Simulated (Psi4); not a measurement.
# BHLYP/6-31G(d) (spherical functions) run of C2F6 (hexafluoroethane)

What is the energy change on altering one bond length of C2F6 (hexafluoroethane) at BHLYP/6-31G* (spherical functions)? 

Program for the calculation: Psi4 1.11.

1 further run of the same task is left out (it didn't finish).

## (1) The molecule

C2F6 has 8 atoms, charge 0, and is taken as a singlet. SMILES: `FC(F)(F)C(F)(F)F`. The shape is that of a PBE0-D4/def2-TZVP optimisation.

Bond lengths: F1–C2 1.325 Å, C2–F3 1.325 Å, C2–F4 1.325 Å, C2–C5 1.549 Å, C5–F6 1.325 Å, C5–F7 1.325 Å, C5–F8 1.325 Å. Some angles: F1–C2–F3 109.1°, F1–C2–F4 109.1°, F1–C2–C5 109.8°, F3–C2–F4 109.1°, F3–C2–C5 109.8°, F4–C2–C5 109.8°, C2–C5–F6 109.8°, C2–C5–F7 109.8°, C2–C5–F8 109.8°, F6–C5–F7 109.1°.

## (2) A single-point energy at BHLYP/6-31G(d) (spherical functions)

The input, calc.dat:

```
memory 2.2 GB

molecule geom {
  0 1
  F      1.065570    -0.767260     1.152000
  C      0.662650    -0.397300    -0.054910
  F      1.596070     0.361280    -0.610920
  F      0.478560    -1.476610    -0.801220
  C     -0.662670     0.397270     0.054890
  F     -0.477000     1.479670     0.796360
  F     -1.068680     0.762200    -1.152500
  F     -1.594500    -0.359250     0.616310
  units angstrom
  symmetry c1
}

set {
  basis 6-31G*
  reference rks
  puream true
  e_convergence 1e-09
  d_convergence 1e-08
  scf_type pk
  dft_radial_points 99
  dft_spherical_points 590
}

e, wfn = energy('bhhlyp', return_wfn=True)
oeprop(wfn, 'MAYER_INDICES', 'QUADRUPOLE', 'LOWDIN_CHARGES')
print_variables()
```

Launch:

```bash
psi4 -n 1 calc.dat calc.out
```

calc.out:

```text
[...]
  Running in c1 symmetry.
[...]
  Nuclear repulsion =  464.042411859137815
[...]
  Multiplicity = 1
[...]
  Nalpha       = 33
  Nbeta        = 33
[...]
    Number of basis functions: 112
[...]
   @RKS iter   1:  -674.86393810037828   -2.05018e-01   5.85290e-03 ADIIS/DIIS
[...]
   @RKS iter  10:  -675.00500609300036   -1.13687e-13   2.66533e-09 DIIS
[...]
    Orbital Energies [Eh]
    ---------------------
    Doubly Occupied:
       1A    -25.379079     2A    -25.379075     3A    -25.379070
       4A    -25.379068     5A    -25.379043     6A    -25.379041
       7A    -10.888210     8A    -10.887923     9A     -1.526745
      10A     -1.502368    11A     -1.425495    12A     -1.425490
      13A     -1.414999    14A     -1.414994    15A     -0.913623
      16A     -0.809333    17A     -0.753965    18A     -0.732805
      19A     -0.732803    20A     -0.702421    21A     -0.702419
      22A     -0.610259    23A     -0.594967    24A     -0.594966
      25A     -0.586455    26A     -0.586454    27A     -0.562466
      28A     -0.562464    29A     -0.540181    30A     -0.540179
      31A     -0.534092    32A     -0.526912    33A     -0.469153
[...]
  @RKS Final Energy:  -675.00500609300036
   => Energetics <=
    Nuclear Repulsion Energy =            464.0424118591378146
    One-Electron Energy =               -1861.0475190058764383
    Two-Electron Energy =                 760.1100735070349401
    DFT Exchange-Correlation Energy =     -38.1099724532965354
    Empirical Dispersion Energy =           0.0000000000000000
    VV10 Nonlocal Energy =                  0.0000000000000000
    Total Energy =                       -675.0050060930003610
[...]
 Multipole Moments:
 ------------------------------------------------------------------------------------
     Multipole            Electronic (a.u.)      Nuclear  (a.u.)        Total (a.u.)
 ------------------------------------------------------------------------------------
 L = 1.  Multiply by 2.5417464519 to convert [e a0] to [Debye]
 Dipole X            :         -0.0000405           -0.0000131           -0.0000536
 Dipole Y            :         -0.0000560           -0.0000197           -0.0000757
 Dipole Z            :         -0.0000490           -0.0000148           -0.0000638
 Magnitude           :                                                    0.0001126
 L = 2.  Multiply by 1.3450342976 to convert [e a0^2] to [Debye ang]
 Quadrupole XX       :       -300.3944404          270.2754414          -30.1189989
 Quadrupole XY       :         72.1704233          -72.1898031           -0.0193798
[...]
```

It took 21 s on 1 thread of Intel Xeon Platinum 8375C at 2.90GHz (Ice Lake), shared host; peak memory 0.83 GiB.

## (3) The distorted shape

The input, input.in:

```
memory 2200 mb

molecule mol {
  0 1
  F
  C 1 R2
  F 2 R3 1 A3
  F 2 R4 1 A4 3 D4
  C 2 R5 1 A5 3 D5
  F 5 R6 2 A6 1 D6
  F 5 R7 6 A7 2 D7
  F 5 R8 7 A8 6 D8

  R2 = 1.325084
  R3 = 1.32509
  A3 = 109.13652
  R4 = 1.9876
  A4 = 109.13689
  D4 = 119.19067
  R5 = 1.549152
  A5 = 109.80274
  D5 = -120.40117
  R6 = 1.325081
  A6 = 109.80115
  D6 = 60.27224
  R7 = 1.325069
  A7 = 109.13764
  D7 = -120.40489
  R8 = 1.325074
  A8 = 109.13672
  D8 = 119.18999
  symmetry c1
  no_reorient
  no_com
}

set basis 6-31G*
set puream true
set e_convergence 1e-09
set d_convergence 1e-08
set scf_type pk
set dft_radial_points 99
set dft_spherical_points 590

e_tot, wfn = energy('bhhlyp', return_wfn=True)
oeprop(wfn, 'MAYER_INDICES', 'LOWDIN_CHARGES', 'WIBERG_LOWDIN_INDICES')
print_variables()
```

Launch:

```bash
psi4 -i input.in -o input.out -n 1
```

input.out:

```text
[...]
  Running in c1 symmetry.
[...]
  Nuclear repulsion =  440.564140308836841
[...]
  Multiplicity = 1
[...]
  Nalpha       = 33
  Nbeta        = 33
[...]
    Number of basis functions: 112
[...]
   @RKS iter   1:  -674.61916020445847   -5.33804e-01   7.11017e-03 DIIS/ADIIS
[...]
   @RKS iter  14:  -674.87575557906291   -1.12550e-11   5.38483e-09 DIIS
[...]
    Orbital Energies [Eh]
    ---------------------
    Doubly Occupied:
       1A    -25.430742     2A    -25.430724     3A    -25.406047
       4A    -25.393536     5A    -25.393457     6A    -25.281162
       7A    -10.926375     8A    -10.920965     9A     -1.540853
      10A     -1.517630    11A     -1.460098    12A     -1.441317
      13A     -1.433187    14A     -1.240253    15A     -0.939263
      16A     -0.826511    17A     -0.765302    18A     -0.750014
      19A     -0.740833    20A     -0.717429    21A     -0.681008
      22A     -0.635534    23A     -0.610242    24A     -0.605358
      25A     -0.605054    26A     -0.585617    27A     -0.570672
      28A     -0.562584    29A     -0.546095    30A     -0.527961
      31A     -0.448319    32A     -0.447595    33A     -0.444300
[...]
  @RKS Final Energy:  -674.87575557906291
   => Energetics <=
    Nuclear Repulsion Energy =            440.5641403088368406
    One-Electron Energy =               -1813.8921075859766461
    Two-Electron Energy =                 736.4485492499471775
    DFT Exchange-Correlation Energy =     -37.9963375518702478
    Empirical Dispersion Energy =           0.0000000000000000
    VV10 Nonlocal Energy =                  0.0000000000000000
    Total Energy =                       -674.8757555790629112
[...]
 Multipole Moments:
 ------------------------------------------------------------------------------------
     Multipole            Electronic (a.u.)      Nuclear  (a.u.)        Total (a.u.)
 ------------------------------------------------------------------------------------
 L = 1.  Multiply by 2.5417464519 to convert [e a0] to [Debye]
 Dipole X            :         -0.7622073           -0.0896394           -0.8518468
 Dipole Y            :         -0.4032811           -0.0500683           -0.4533494
 Dipole Z            :         -0.2868401           -0.0356245           -0.3224646
 Magnitude           :                                                    1.0174242
[...]
```

It took 26 s on 1 thread of Intel Xeon Platinum 8375C at 2.90GHz (Ice Lake), shared host; peak memory 0.91 GiB.

## (4) Results

At BHLYP/6-31G* (spherical functions):

| quantity | value |
| --- | --- |
| first shape: total energy | -675.00501 Eh |
| first shape: dipole moment | 0.00 D |
| first shape: HOMO energy | -12.77 eV |
| first shape: LUMO energy | 4.38 eV |
| first shape: HOMO–LUMO gap | 17.15 eV |
| distorted shape: total energy | -674.87576 Eh |
| distorted shape: dipole moment | 2.59 D |
| distorted shape: HOMO energy | -12.09 eV |
| distorted shape: LUMO energy | -2.36 eV |
| distorted shape: HOMO–LUMO gap | 9.73 eV |
| energy change with the C2–F4 bond stretched from 1.325 to 1.988 Å | 3.517 eV |

What this shows: With the C2–F4 bond stretched from 1.325 to 1.988 Å the energy rises by 3.52 eV (339 kJ/mol). The first shape isn't relaxed at this level, so the change isn't measured from a minimum.
